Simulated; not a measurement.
# Sc4Te: a trial structure relaxed, part 2 of 3

Aim: relax a trial structure of Sc4Te and see where it ends.

DFT PBE, scalar-relativistic, plane waves, PAW.

### 3 Rough relaxation on the coarse mesh

input.yaml

```yaml
crystal:
  lattice:
    - [4.9091156, 0.0, 0.0]
    - [0.0, 4.9091156, 0.0]
    - [0.0, 0.0, 4.9091156]
  atoms:
    - { symbol: Sc, position: [0.25, 0.25, 0.25] }
    - { symbol: Sc, position: [0.75, 0.75, 0.25] }
    - { symbol: Sc, position: [0.25, 0.75, 0.75] }
    - { symbol: Sc, position: [0.75, 0.25, 0.75] }
    - { symbol: Te, position: [0.0, 0.0, 0.0] }
basis:
  ecutwfc: 420
kpoints:
  mp_grid: { grid: [4, 4, 4] }
hamiltonian:
  xc: pbe
scf:
  occupations: { method: gaussian, width: 0.1 }
  lower_state_search: "off"
output:
  forces: true
  stress: true
  eigenvalues: true
relax:
  adjacent_minimum: "off"
  f_tol: 0.04
  max_steps: 70
  cell: { stress_tol: 0.4 }
```

Launch:

```bash
dft run input.yaml --threads 1 --pin off --max-ram 2560MiB --backend cpu --events-out ev --progress --plain --runs-dir out
```

Standard output:

```text
Warning: RAYON_NUM_THREADS=1 ignored (pool sized by the plan → 1); use --threads N
Engine: dft, aarch64-unknown-linux-gnu
Pseudopotentials: kind: paw
Pseudopotential: Sc, paw, valence charge 11, recommended cutoff 420 eV (normal), Sc.paw
Pseudopotential: Te, paw, valence charge 16, recommended cutoff 420 eV (normal), Te.paw
Functional definition: PBE
  parameter kappa = 0.804
  parameter beta = 0.06672455060314922
  exchange = pbe_x(kappa = kappa, mu = beta*pi^2/3)
  correlation = pbe_c(beta = beta)
Crystal: 5 atoms, lattice volume = 118.307 Å³
Basis set: ecut = 420 eV, 2325 PW (Γ), exchange–correlation on 72×72×72 points (8 copies of the dense FFT grid, shifted against one another)
Bands: 36, of which v1, the nominal top of the filled ones, is band 30 counted from 1 (29 counted from 0)
Symmetry: 24 space group operations
Space group: P-43m (ITA 215), of the structure as read, at distance tolerance 4.9e-5 Å
k-points: 10 of 64 (time reversal used)
Non-local potential: Sc, projectors of the file, l = 0: 3, l = 1: 2, l = 2: 3, l = 3: 1
Non-local potential: Te, projectors of the file, l = 0: 2, l = 1: 2, l = 2: 2, l = 3: 2
PAW form: soft (Blöchl's): semilocal exchange-correlation on the pseudo side does not see the compensation charge
PAW one-centre angular grid: Sc, 590 points (default); XC on 64 Gauss nodes
PAW one-centre angular grid: Te, 590 points (default); XC on 64 Gauss nodes
Initial density: superposition of atomic densities (neutral atoms: chi_scale 0, normalization atom), corrected by the library's trained network
Initial wavefunctions: pseudopotential atomic-orbital guess
Functional: x = pbe(κ = 0.804, μ = 0.2195149727645171), c = pbe(β = 0.06672455060314922)
SCF iter   1: F=—  HF=-15511.485356 eV  |F-HF|=—  |Δ(HF+E_count)|=         —  Δρ=1.02e-2  dr2=1.15e-1  ethr=1.77e-3  ⟨swp⟩=7.7  Hψ=1624  notcnv=0
preconditioner: auto → Kerker (q_TF=auto, 2.436 Å⁻¹)  [metal: Δε(μ)=0.040 eV  Ē_g=4.313 eV  σ=0.100 eV  W_gap=0.22  n_scr=26 (ndim 8)  ℏωp=14.5 eV  f_vac=0.000  D(μ)=9.88/eV (n_scr^D=122)]
SCF iter   2: F=—  HF=-15511.458972 eV  |F-HF|=—  |Δ(HF+E_count)|=   2.64e-2  Δρ=4.81e-3  dr2=3.92e-2  ethr=1.92e-4  ⟨swp⟩=2.0  Hψ=600  notcnv=0
SCF iter   3: F=—  HF=-15511.450254 eV  |F-HF|=—  |Δ(HF+E_count)|=   8.72e-3  Δρ=9.86e-4  dr2=3.15e-3  ethr=6.54e-5  ⟨swp⟩=2.1  Hψ=449  notcnv=0
SCF iter   4: F=—  HF=-15511.449737 eV  |F-HF|=—  |Δ(HF+E_count)|=   5.16e-4  Δρ=2.69e-4  dr2=1.10e-4  ethr=5.25e-6  ⟨swp⟩=2.1  Hψ=463  notcnv=0
SCF iter   5: F=—  HF=-15511.449735 eV  |F-HF|=—  |Δ(HF+E_count)|=   2.04e-6  Δρ=7.64e-5  dr2=7.49e-6  ethr=1.84e-7  ⟨swp⟩=2.3  Hψ=540  notcnv=0
SCF iter   6: F=—  HF=-15511.449668 eV  |F-HF|=—  |Δ(HF+E_count)|=   6.68e-5  Δρ=2.16e-5  dr2=7.73e-7  ethr=1.25e-8  ⟨swp⟩=2.6  Hψ=608  notcnv=0
SCF iter   7: F=-15511.449668 eV  HF=-15511.449668 eV  |F-HF|=2.46e-8  |Δ(HF+E_count)|=   1.53e-8  Δρ=5.52e-6  dr2=4.99e-8  ethr=1.67e-10  ⟨swp⟩=10.3  Hψ=1658  notcnv=0
SCF 1 converged in 7 iterations: F = -15511.449668 eV  dr2 = 4.99e-8
relax step   1: F+E_penalty+E_count = -15511.44966829 eV  Δ(F+E_penalty+E_count) = +0.000e0 eV  max|allowed force component| = 7.143e0 eV/Å  Δτ_max = 0.0000 Å  P = +44.983 GPa  Ω = 118.307 Å³  (7 SCF iters, dr2 threshold 1.00e-7 eV, accepted)
Crystal: 5 atoms, lattice volume = 125.880 Å³
Basis set: ecut = 420 eV, 2517 PW (Γ), exchange–correlation on 72×72×72 points (8 copies of the dense FFT grid, shifted against one another)
Initial density: handed on by an earlier stage of this run
Initial wavefunctions: those handed on with the density
SCF iter   1: F=—  HF=-15520.029062 eV  |F-HF|=—  |Δ(HF+E_count)|=         —  Δρ=2.69e-2  dr2=2.98e0  ethr=3.10e-3  ⟨swp⟩=9.6  Hψ=1838  notcnv=0
preconditioner: auto → Kerker (q_TF=auto, 2.411 Å⁻¹)  [metal: Δε(μ)=0.048 eV  Ē_g=3.952 eV  σ=0.100 eV  W_gap=0.25  n_scr=26 (ndim 8)  ℏωp=14.0 eV  f_vac=0.000  D(μ)=8.55/eV (n_scr^D=80)]
SCF iter   2: F=—  HF=-15519.611199 eV  |F-HF|=—  |Δ(HF+E_count)|=   4.18e-1  Δρ=1.60e-2  dr2=1.22e0  ethr=3.10e-3  ⟨swp⟩=2.0  Hψ=486  notcnv=0  defer=1
SCF iter   3: F=—  HF=-15519.340303 eV  |F-HF|=—  |Δ(HF+E_count)|=   2.71e-1  Δρ=2.19e-3  dr2=4.11e-3  ethr=2.03e-3  ⟨swp⟩=2.7  Hψ=520  notcnv=0  defer=1
SCF iter   4: F=—  HF=-15519.340930 eV  |F-HF|=—  |Δ(HF+E_count)|=   6.27e-4  Δρ=9.14e-4  dr2=7.36e-4  ethr=6.85e-6  ⟨swp⟩=2.1  Hψ=717  notcnv=0  defer=1
SCF iter   5: F=—  HF=-15519.341145 eV  |F-HF|=—  |Δ(HF+E_count)|=   2.15e-4  Δρ=3.17e-4  dr2=1.40e-4  ethr=1.23e-6  ⟨swp⟩=2.4  Hψ=535  notcnv=0  defer=1
SCF iter   6: F=—  HF=-15519.341064 eV  |F-HF|=—  |Δ(HF+E_count)|=   8.19e-5  Δρ=6.96e-5  dr2=7.46e-6  ethr=2.34e-7  ⟨swp⟩=2.0  Hψ=448  notcnv=0  defer=1
SCF iter   7: F=—  HF=-15519.341065 eV  |F-HF|=—  |Δ(HF+E_count)|=   1.54e-6  Δρ=1.69e-5  dr2=5.24e-7  ethr=1.24e-8  ⟨swp⟩=2.0  Hψ=450  notcnv=0  defer=1
SCF iter   8: F=-15519.341065 eV  HF=-15519.341065 eV  |F-HF|=8.11e-9  |Δ(HF+E_count)|=   3.54e-8  Δρ=3.77e-6  dr2=2.28e-8  ethr=8.33e-10  ⟨swp⟩=7.9  Hψ=1621  notcnv=0
SCF 2 converged in 8 iterations: F = -15519.341065 eV  dr2 = 2.28e-8
relax step   2: F+E_penalty+E_count = -15519.34106504 eV  Δ(F+E_penalty+E_count) = -7.891e0 eV  max|allowed force component| = 2.614e0 eV/Å  Δτ_max = 0.1990 Å  P = +18.990 GPa  Ω = 125.880 Å³  energy of the carried Pulay correction = -1.936e-3 eV  (8 SCF iters, dr2 threshold 5.00e-7 eV, accepted)
Crystal: 5 atoms, lattice volume = 144.765 Å³
Basis set: ecut = 420 eV, 2801 PW (Γ), exchange–correlation on 72×72×72 points (8 copies of the dense FFT grid, shifted against one another)
iter 1 solved again at ethr=1.71e-4 eV; its pass at ethr=3.10e-3 eV (dr2=1.02e-1 eV) is discarded
SCF iter   1: F=—  HF=-15521.443191 eV  |F-HF|=—  |Δ(HF+E_count)|=         —  Δρ=8.16e-3  dr2=1.03e-1  ethr=1.71e-4  ⟨swp⟩=1.4  Hψ=2176  notcnv=0
preconditioner: auto → Kerker (q_TF=auto, 2.356 Å⁻¹)  [metal: Δε(μ)=0.030 eV  Ē_g=3.949 eV  σ=0.100 eV  W_gap=0.17  n_scr=26 (ndim 8)  ℏωp=13.1 eV  f_vac=0.000  D(μ)=8.00/eV (n_scr^D=80)]
SCF iter   2: F=—  HF=-15521.422990 eV  |F-HF|=—  |Δ(HF+E_count)|=   2.02e-2  Δρ=3.75e-3  dr2=2.69e-2  ethr=1.71e-4  ⟨swp⟩=2.0  Hψ=476  notcnv=0
SCF iter   3: F=—  HF=-15521.417914 eV  |F-HF|=—  |Δ(HF+E_count)|=   5.08e-3  Δρ=1.01e-3  dr2=2.91e-3  ethr=4.48e-5  ⟨swp⟩=2.0  Hψ=423  notcnv=0
SCF iter   4: F=—  HF=-15521.417556 eV  |F-HF|=—  |Δ(HF+E_count)|=   3.58e-4  Δρ=2.38e-4  dr2=1.29e-4  ethr=4.85e-6  ⟨swp⟩=2.0  Hψ=439  notcnv=0
SCF iter   5: F=—  HF=-15521.417316 eV  |F-HF|=—  |Δ(HF+E_count)|=   2.40e-4  Δρ=8.08e-5  dr2=1.36e-5  ethr=2.15e-7  ⟨swp⟩=2.0  Hψ=629  notcnv=0
SCF iter   6: F=—  HF=-15521.417315 eV  |F-HF|=—  |Δ(HF+E_count)|=   1.01e-6  Δρ=2.46e-5  dr2=1.39e-6  ethr=2.27e-8  ⟨swp⟩=2.0  Hψ=581  notcnv=0
SCF iter   7: F=-15521.417315 eV  HF=-15521.417315 eV  |F-HF|=2.30e-8  |Δ(HF+E_count)|=   1.23e-8  Δρ=6.11e-6  dr2=6.37e-8  ethr=8.33e-10  ⟨swp⟩=8.2  Hψ=1620  notcnv=0
SCF 3 converged in 7 iterations: F = -15521.417315 eV  dr2 = 6.37e-8
relax step   3: F+E_penalty+E_count = -15521.41731511 eV  Δ(F+E_penalty+E_count) = -2.076e0 eV  max|allowed force component| = 1.216e0 eV/Å  Δτ_max = 0.0541 Å  P = +5.543 GPa  Ω = 144.765 Å³  energy of the carried Pulay correction = -6.015e-3 eV  (7 SCF iters, dr2 threshold 5.00e-7 eV, accepted)
Crystal: 5 atoms, lattice volume = 141.970 Å³
Basis set: ecut = 420 eV, 2777 PW (Γ), exchange–correlation on 72×72×72 points (8 copies of the dense FFT grid, shifted against one another)
iter 1 solved again at ethr=2.39e-3 eV; its pass at ethr=3.10e-3 eV (dr2=1.43e0 eV) is discarded
SCF iter   1: F=—  HF=-15522.193537 eV  |F-HF|=—  |Δ(HF+E_count)|=         —  Δρ=1.71e-2  dr2=1.46e0  ethr=2.39e-3  ⟨swp⟩=1.0  Hψ=1906  notcnv=0
preconditioner: auto → Kerker (q_TF=auto, 2.363 Å⁻¹)  [metal: Δε(μ)=0.053 eV  Ē_g=3.588 eV  σ=0.100 eV  W_gap=0.29  n_scr=26 (ndim 8)  ℏωp=13.2 eV  f_vac=0.000  D(μ)=9.60/eV (n_scr^D=92)]
SCF iter   2: F=—  HF=-15522.000471 eV  |F-HF|=—  |Δ(HF+E_count)|=   1.93e-1  Δρ=1.01e-2  dr2=6.04e-1  ethr=2.39e-3  ⟨swp⟩=1.3  Hψ=364  notcnv=0
SCF iter   3: F=—  HF=-15521.882285 eV  |F-HF|=—  |Δ(HF+E_count)|=   1.18e-1  Δρ=1.40e-3  dr2=5.82e-3  ethr=1.01e-3  ⟨swp⟩=2.7  Hψ=570  notcnv=0  defer=2
SCF iter   4: F=—  HF=-15521.881608 eV  |F-HF|=—  |Δ(HF+E_count)|=   6.78e-4  Δρ=4.65e-4  dr2=7.09e-4  ethr=9.70e-6  ⟨swp⟩=2.0  Hψ=464  notcnv=0  defer=2
SCF iter   5: F=—  HF=-15521.881489 eV  |F-HF|=—  |Δ(HF+E_count)|=   1.18e-4  Δρ=1.35e-4  dr2=6.27e-5  ethr=1.18e-6  ⟨swp⟩=2.0  Hψ=442  notcnv=0  defer=2
SCF iter   6: F=—  HF=-15521.881561 eV  |F-HF|=—  |Δ(HF+E_count)|=   7.20e-5  Δρ=3.93e-5  dr2=2.13e-6  ethr=1.04e-7  ⟨swp⟩=2.0  Hψ=455  notcnv=0  defer=2
SCF iter   7: F=-15521.881562 eV  HF=-15521.881562 eV  |F-HF|=3.38e-8  |Δ(HF+E_count)|=   9.45e-7  Δρ=9.98e-6  dr2=1.36e-7  ethr=8.33e-10  ⟨swp⟩=8.0  Hψ=1665  notcnv=0
SCF 4 converged in 7 iterations: F = -15521.881562 eV  dr2 = 1.36e-7
relax step   4: F+E_penalty+E_count = -15521.88156223 eV  Δ(F+E_penalty+E_count) = -4.642e-1 eV  max|allowed force component| = 2.135e-1 eV/Å  Δτ_max = 0.1454 Å  P = +4.889 GPa  Ω = 141.970 Å³  energy of the carried Pulay correction = -5.469e-3 eV  (7 SCF iters, dr2 threshold 5.00e-7 eV, accepted)
Crystal: 5 atoms, lattice volume = 156.079 Å³
Basis set: ecut = 420 eV, 2969 PW (Γ), exchange–correlation on 72×72×72 points (8 copies of the dense FFT grid, shifted against one another)
iter 1 solved again at ethr=3.45e-4 eV; its pass at ethr=3.10e-3 eV (dr2=2.07e-1 eV) is discarded
SCF iter   1: F=—  HF=-15522.135637 eV  |F-HF|=—  |Δ(HF+E_count)|=         —  Δρ=5.94e-3  dr2=2.18e-1  ethr=3.45e-4  ⟨swp⟩=1.3  Hψ=1831  notcnv=0
preconditioner: auto → Kerker (q_TF=auto, 2.326 Å⁻¹)  [metal: Δε(μ)=0.069 eV  Ē_g=3.771 eV  σ=0.100 eV  W_gap=0.35  n_scr=26 (ndim 8)  ℏωp=12.6 eV  f_vac=0.000  D(μ)=9.11/eV (n_scr^D=80)]
SCF iter   2: F=—  HF=-15522.101358 eV  |F-HF|=—  |Δ(HF+E_count)|=   3.43e-2  Δρ=2.71e-3  dr2=5.34e-2  ethr=3.45e-4  ⟨swp⟩=2.0  Hψ=494  notcnv=0
SCF iter   3: F=—  HF=-15522.089891 eV  |F-HF|=—  |Δ(HF+E_count)|=   1.15e-2  Δρ=8.05e-4  dr2=3.11e-3  ethr=8.90e-5  ⟨swp⟩=2.0  Hψ=437  notcnv=0
SCF iter   4: F=—  HF=-15522.089333 eV  |F-HF|=—  |Δ(HF+E_count)|=   5.57e-4  Δρ=2.51e-4  dr2=1.45e-4  ethr=5.18e-6  ⟨swp⟩=2.0  Hψ=480  notcnv=0  defer=2
SCF iter   5: F=—  HF=-15522.089258 eV  |F-HF|=—  |Δ(HF+E_count)|=   7.51e-5  Δρ=8.19e-5  dr2=1.61e-5  ethr=2.42e-7  ⟨swp⟩=2.0  Hψ=617  notcnv=0  defer=2
SCF iter   6: F=—  HF=-15522.089261 eV  |F-HF|=—  |Δ(HF+E_count)|=   3.01e-6  Δρ=2.49e-5  dr2=1.51e-6  ethr=2.69e-8  ⟨swp⟩=2.0  Hψ=594  notcnv=0  defer=2
SCF iter   7: F=-15522.089262 eV  HF=-15522.089262 eV  |F-HF|=3.43e-8  |Δ(HF+E_count)|=   2.85e-7  Δρ=7.20e-6  dr2=1.50e-7  ethr=8.33e-10  ⟨swp⟩=8.6  Hψ=1598  notcnv=0
SCF 5 converged in 7 iterations: F = -15522.089262 eV  dr2 = 1.50e-7
relax step   5: F+E_penalty+E_count = -15522.08926154 eV  Δ(F+E_penalty+E_count) = -2.077e-1 eV  max|allowed force component| = 1.793e-1 eV/Å  Δτ_max = 0.0020 Å  P = +0.250 GPa  Ω = 156.079 Å³  energy of the carried Pulay correction = -8.059e-3 eV  (7 SCF iters, dr2 threshold 5.00e-7 eV, accepted)
Crystal: 5 atoms, lattice volume = 156.750 Å³
Basis set: ecut = 420 eV, 3071 PW (Γ), exchange–correlation on 72×72×72 points (8 copies of the dense FFT grid, shifted against one another)
iter 1 solved again at ethr=7.73e-5 eV; its pass at ethr=3.10e-3 eV (dr2=4.64e-2 eV) is discarded
SCF iter   1: F=—  HF=-15522.115253 eV  |F-HF|=—  |Δ(HF+E_count)|=         —  Δρ=2.91e-3  dr2=4.61e-2  ethr=7.73e-5  ⟨swp⟩=1.0  Hψ=1533  notcnv=0
preconditioner: auto → Kerker (q_TF=auto, 2.325 Å⁻¹)  [metal: Δε(μ)=0.095 eV  Ē_g=3.708 eV  σ=0.100 eV  W_gap=0.46  n_scr=26 (ndim 8)  ℏωp=12.6 eV  f_vac=0.000  D(μ)=8.84/eV (n_scr^D=80)]
SCF iter   2: F=—  HF=-15522.109126 eV  |F-HF|=—  |Δ(HF+E_count)|=   6.13e-3  Δρ=1.62e-3  dr2=1.76e-2  ethr=7.68e-5  ⟨swp⟩=1.0  Hψ=360  notcnv=0
SCF iter   3: F=—  HF=-15522.105788 eV  |F-HF|=—  |Δ(HF+E_count)|=   3.34e-3  Δρ=1.79e-4  dr2=1.11e-4  ethr=2.93e-5  ⟨swp⟩=2.0  Hψ=434  notcnv=0
SCF iter   4: F=—  HF=-15522.105592 eV  |F-HF|=—  |Δ(HF+E_count)|=   1.96e-4  Δρ=7.63e-5  dr2=2.11e-5  ethr=1.86e-7  ⟨swp⟩=2.0  Hψ=459  notcnv=0
SCF iter   5: F=—  HF=-15522.105590 eV  |F-HF|=—  |Δ(HF+E_count)|=   1.69e-6  Δρ=1.93e-5  dr2=8.60e-7  ethr=3.52e-8  ⟨swp⟩=2.0  Hψ=440  notcnv=0
SCF iter   6: F=-15522.105590 eV  HF=-15522.105590 eV  |F-HF|=1.68e-9  |Δ(HF+E_count)|=   2.29e-7  Δρ=5.40e-6  dr2=5.21e-8  ethr=8.33e-10  ⟨swp⟩=8.0  Hψ=1684  notcnv=0
SCF 6 converged in 6 iterations: F = -15522.105590 eV  dr2 = 5.21e-8
relax step   6: F+E_penalty+E_count = -15522.10559045 eV  Δ(F+E_penalty+E_count) = -1.633e-2 eV  max|allowed force component| = 7.313e-3 eV/Å  Δτ_max = 0.0226 Å  P = -0.010 GPa  Ω = 156.750 Å³  energy of the carried Pulay correction = -8.172e-3 eV  (6 SCF iters, dr2 threshold 5.00e-7 eV, accepted)
Basis set: ecut = 420 eV, 3071 PW (Γ), exchange–correlation on 80×80×80 points (8 copies of the dense FFT grid, shifted against one another)
Initial wavefunctions: pseudopotential atomic-orbital guess (no wavefunctions were taken with the density)
iter 1 solved again at ethr=1.32e-6 eV; its pass at ethr=3.10e-3 eV (dr2=7.93e-4 eV) is discarded
SCF iter   1: F=—  HF=-15522.111639 eV  |F-HF|=—  |Δ(HF+E_count)|=         —  Δρ=3.15e-4  dr2=9.51e-6  ethr=1.32e-6  ⟨swp⟩=3.9  Hψ=2463  notcnv=0
preconditioner: auto → Kerker (q_TF=auto, 2.325 Å⁻¹)  [metal: Δε(μ)=0.089 eV  Ē_g=3.676 eV  σ=0.100 eV  W_gap=0.43  n_scr=26 (ndim 8)  ℏωp=12.6 eV  f_vac=0.000  D(μ)=9.06/eV (n_scr^D=80)]
SCF iter   2: F=—  HF=-15522.112311 eV  |F-HF|=—  |Δ(HF+E_count)|=   6.71e-4  Δρ=1.65e-4  dr2=2.69e-6  ethr=1.58e-8  ⟨swp⟩=2.2  Hψ=618  notcnv=0
SCF iter   3: F=—  HF=-15522.112521 eV  |F-HF|=—  |Δ(HF+E_count)|=   2.11e-4  Δρ=4.62e-6  dr2=1.44e-8  ethr=4.49e-9  ⟨swp⟩=2.3  Hψ=541  notcnv=0
SCF iter   4: F=—  HF=-15522.112521 eV  |F-HF|=—  |Δ(HF+E_count)|=   7.80e-9  Δρ=1.60e-6  dr2=3.27e-9  ethr=2.40e-11  ⟨swp⟩=2.3  Hψ=666  notcnv=0
iter 5 did not close the SCF: its close was put off for the readings that it lacked (scf_convergence_deferred on its scf_iter line)
SCF iter   5: F=-15522.112521 eV  HF=-15522.112521 eV  |F-HF|=6.18e-11  |Δ(HF+E_count)|=   7.37e-9  Δρ=4.08e-7  dr2=3.25e-10  ethr=5.44e-12  ⟨swp⟩=2.0  Hψ=449  notcnv=0
SCF iter   6: F=-15522.112521 eV  HF=-15522.112521 eV  |F-HF|=7.28e-12  |Δ(HF+E_count)|=  1.07e-10  Δρ=1.13e-7  dr2=3.69e-11  ethr=1.00e-12  ⟨swp⟩=3.1  Hψ=1055  notcnv=0
SCF 7 converged in 6 iterations: F = -15522.112521 eV  dr2 = 3.69e-11
relax step   7: F+E_penalty+E_count = -15522.11252148 eV  Δ(F+E_penalty+E_count) = -6.931e-3 eV  max|allowed force component| = 7.148e-3 eV/Å  Δτ_max = 0.0000 Å  P = +0.059 GPa  Ω = 156.750 Å³  stress off target by 5.94e-2 GPa  SCF on the basis re-selected at this cell (its energy is not comparable with the rows above)  (6 SCF iters)
basis re-selected at this cell: Δ(F+E_penalty+E_count) = -6.931e-3 eV, ΔP = +0.070 GPa vs the last step (what re-selecting the basis moved, of the pressure what is left beyond the Pulay correction that the steps carried, after the strain that the cell walked since its last selection, with what the two solves' SCF thresholds leave and, on support functions, any second-order correction that the steps lacked; it is no measure of the basis error at this ecutwfc). The dense FFT grid was sized anew with the basis: this SCF ran on 40×40×40 points, the steps before it on 36×36×36, so part of this shift can come from that change (see relax.cell in the input reference). This SCF's stress stands 5.94e-2 GPa from its target on what of the cell is left free (relax.cell.stress_tol is 4.00e-1 GPa) and its largest allowed force component is 7.15e-3 eV/Å (relax.f_tol is 4.00e-2 eV/Å): within both
SCF converged after 6 iterations
Free energy (F): -15522.112521 eV
Harris-Foulkes:  -15522.112521 eV  (|F-HF|=7.28e-12)
Internal energy: -15522.067238 eV  (E = F + TS)
E sigma→0 (E₀):  -15522.089880 eV
Entropy (-TS):   -0.045283 eV (-9.057 meV/atom)
Fermi energy:    7.688568 eV
--- Per-component energies (eV) ---
  E_band       = -1057.989928
  E_kinetic    = 1217.699231
  E_local      = -5356.053911  (includes V_loc(G=0)·N_el)
  E_nonlocal   = 23.871799
  E_hartree    = 2258.586775
  E_xc         = -538.096785
  E_vxc        = -616.025147  (∫ρ·V_xc dr)
  E_paw        = -8484.641352  (= ΣΔE_a)
  E_vpaw       = -844.655281  (= ΣTr[D̂ρ^β])
  E_aug_tail   = -0.000167  (compensation charges beyond the density's cutoff)
  E_ewald      = -4643.432829
  E_smearing   = -0.045283  (= −TS)
  E_closure    = 0.000000  (closes the sum)
  Σ components = -15522.112521   (vs F -15522.112521, Δ=0.00e0)
--- Forces (eV/Å), atoms counted from 1 ---
  atom   1  Sc    -0.00714819    -0.00714819    -0.00714819
  atom   2  Sc     0.00714819     0.00714819    -0.00714819
  atom   3  Sc    -0.00714819     0.00714819     0.00714819
  atom   4  Sc     0.00714819    -0.00714819     0.00714819
  atom   5  Te    -0.00000000    -0.00000000    -0.00000000
  max |Σ_I F_I| component: 2.72e-17 eV/Å
--- Stress (GPa, compression-positive) ---
        0.059400       0.000000       0.000000
        0.000000       0.059400       0.000000
        0.000000       0.000000       0.059400
  P = ⅓ Tr σ = 0.0594 GPa (0.594 kbar)
--- Band table (eV; the first three rows and the last of 10) ---
  k-point 0: bands = ["-42.4670", "-42.4325", "-42.4325", "-42.4325", "-29.5376", "-29.5376", "-29.5376", "-29.5189", "-29.5189", "-21.1577", "-21.1577", "-21.1446", "-21.1222", "-21.1222", "-21.1222", "-21.0603", "-21.0603", "-21.0603", "-20.9045", "-20.9045", "-20.9045", "-4.1758", "3.9961", "3.9961", "3.9961", "4.3795", "7.0670", "7.3895", "7.3895", "7.5515", "7.5515", "7.5515", "7.7589", "7.7589", "8.8828", "8.8828"]
  k-point 1: bands = ["-42.4660", "-42.4336", "-42.4325", "-42.4325", "-29.5376", "-29.5376", "-29.5376", "-29.5189", "-29.5189", "-21.1543", "-21.1529", "-21.1369", "-21.1268", "-21.1268", "-21.1255", "-21.0638", "-21.0556", "-21.0556", "-20.9148", "-20.9049", "-20.9049", "-4.1411", "3.2709", "4.1037", "4.1037", "5.2125", "7.0328", "7.1502", "7.4540", "7.4666", "7.4666", "7.7209", "7.7290", "7.8174", "8.7319", "8.7350"]
  k-point 2: bands = ["-42.4649", "-42.4347", "-42.4325", "-42.4325", "-29.5376", "-29.5376", "-29.5376", "-29.5189", "-29.5189", "-21.1506", "-21.1460", "-21.1351", "-21.1308", "-21.1308", "-21.1239", "-21.0676", "-21.0514", "-21.0514", "-20.9260", "-20.9052", "-20.9052", "-4.1055", "2.9021", "4.2228", "4.2228", "6.0430", "6.4455", "7.0109", "7.3479", "7.3479", "7.6015", "7.6130", "7.8035", "8.0869", "8.5827", "8.6341"]
  k-point 9: bands = ["-42.4613", "-42.4344", "-42.4344", "-42.4344", "-29.5376", "-29.5376", "-29.5376", "-29.5189", "-29.5189", "-21.1687", "-21.1687", "-21.1687", "-21.1461", "-21.1084", "-21.1084", "-21.0468", "-21.0468", "-21.0468", "-20.9056", "-20.9056", "-20.9056", "-4.0399", "3.6204", "3.6204", "3.6204", "6.2675", "6.4859", "6.4859", "6.4859", "8.2100", "8.2100", "8.2100", "8.4695", "8.4695", "8.9202", "8.9202"]
--- Relaxed structure (6 steps of the walk, 6 accepted, 1 SCFs on fresh bases) ---
  F+E_penalty+E_count = -15522.11252148 eV   max|allowed force component| = 7.148e-3 eV/Å   (the final SCF, on the basis selected at the relaxed cell)
  cell:  # Å, volume = 156.7495 Å³
    - [5.391820368030794, -1.8216087390662603e-33, 1.8456799648038654e-33]
    - [-2.8487713760727863e-33, 5.391820368030794, -5.288285537530521e-33]
    - [1.0319771679795826e-32, -4.2611229408358726e-33, 5.391820368030794]
  atoms:
    - { symbol: Sc, position: [0.2944411538613817, 0.2944411538613817, 0.2944411538613817] }
    - { symbol: Sc, position: [0.7055588461386182, 0.7055588461386182, 0.2944411538613817] }
    - { symbol: Sc, position: [0.2944411538613817, 0.7055588461386182, 0.7055588461386182] }
    - { symbol: Sc, position: [0.7055588461386182, 0.2944411538613817, 0.7055588461386182] }
    - { symbol: Te, position: [-1.7049997298063456e-18, 1.5548184064555238e-18, -1.837512662174709e-18] }
```

Wall time 28 s (1 thread of Arm Neoverse V2, shared host); peak memory 0.37 GiB.

Relaxation path:

| step | energy from step 1 (eV/cell) | largest force component (eV/Å) | pressure (GPa) | volume (Å³) |
| --- | --- | --- | --- | --- |
| 1 | 0.0000 | 7.1433 | 44.98 | 118.31 |
| 2 | -7.8914 | 2.6143 | 18.99 | 125.88 |
| 3 | -9.9676 | 1.2164 | 5.54 | 144.76 |
| 4 | -10.4319 | 0.2135 | 4.89 | 141.97 |
| 5 | -10.6396 | 0.1793 | 0.25 | 156.08 |
| 6 | -10.6559 | 0.0073 | -0.01 | 156.75 |
| 7 | -10.6629 | 0.0071 | 0.06 | 156.75 |

Step 1 is the start. Step 7 repeats the geometry before it on a plane-wave basis chosen anew for that cell, so its energy need not be comparable with the rows above.

|  | before | after | change |
| --- | --- | --- | --- |
| a (Å) | 4.909 | 5.392 | +9.8 % |
| b (Å) | 4.909 | 5.392 | +9.8 % |
| c (Å) | 4.909 | 5.392 | +9.8 % |
| volume (Å³/atom) | 23.66 | 31.35 | +32.5 % |
| shortest distance (Å) | 2.126 | 2.750 | +29.4 % |
| space group (0.01 Å) | P-43m | P-43m | same |

Forces and stress were held to the start's 24 operations: a distortion of lower symmetry was not tested.

[end of part 2 of 3]
